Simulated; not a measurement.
# Hf2NO2: the cost of one run

Program: an electronic-structure code. Level of theory: DFT PBE+D3(BJ), scalar-relativistic, plane waves, PAW. These are calculated values, not measurements.

## (1) Starting point

Symmetry: P-3m1, No. 164, trigonal system. The conventional cell has a = 3.245 Å, b = 3.245 Å, c = 25.181 Å, α = 90.00°, β = 90.00°, γ = 120.00°. Around Hf (site symmetry 3m) lie 3 O at 2.27 Å and 3 N at 2.28 Å. N (site symmetry -3m) has 6 Hf at 2.28 Å as nearest neighbours. Around O (site symmetry 3m) lie 3 Hf at 2.27 Å.

As a file:

```
CELL_PARAMETERS angstrom
3.24470 0.00000 0.00000
-1.62235 2.80999 0.00000
0.00000 0.00000 25.18078
ATOMIC_POSITIONS crystal
Hf 0.33333 0.66667 0.55196
Hf 0.66667 0.33333 0.44804
N 0.00000 0.00000 0.50000
O 0.00000 0.00000 0.60287
O 0.00000 0.00000 0.39713
```

Free-standing sheet.

## (2) Relaxing the sheet and its cell in the plane

The input, input.yaml:

```yaml
crystal:
  lattice:
    - [3.2447, 0.0, 0.0]
    - [-1.62235, 2.80999263, 0.0]
    - [0.0, 0.0, 25.1807788498]
  atoms:
    - { symbol: Hf, position: [0.33333333, 0.66666667, 0.5519595811] }
    - { symbol: Hf, position: [0.66666667, 0.33333333, 0.4480404189] }
    - { symbol: "N", position: [0.0, 0.0, 0.5] }
    - { symbol: O, position: [0.0, 0.0, 0.6028716959] }
    - { symbol: O, position: [0.0, 0.0, 0.3971283041] }
basis:
  ecutwfc: 600.0
  fft_grid_basis: typed
kpoints:
  mp_grid: { grid: [12, 12, 1] }
hamiltonian:
  xc: pbe
  dispersion: d3bj
  pseudopotentials: { kind: paw }
scf:
  occupations: { method: gaussian, width: 0.05 }
output:
  forces: true
  eigenvalues: true
  stress: true
efield:
  axis: 3
  dipole_correction: true
  ramp_width: 0.04
relax:
  adjacent_minimum: "off"
  f_tol: 0.02
  max_steps: 60
  cell: { fix: [c, alpha, beta], stress_tol: 0.05 }
```

On the command line:

```bash
$ dft run input.yaml --threads 4 --pin off --max-ram 8847MiB --backend cpu --events-out ev --progress --plain --runs-dir out
```

Q: Estimate wall time and peak memory on 4 threads of AMD EPYC 9R45 (Zen 5), shared host.

About 22 s, with a peak of 0.93 GiB.
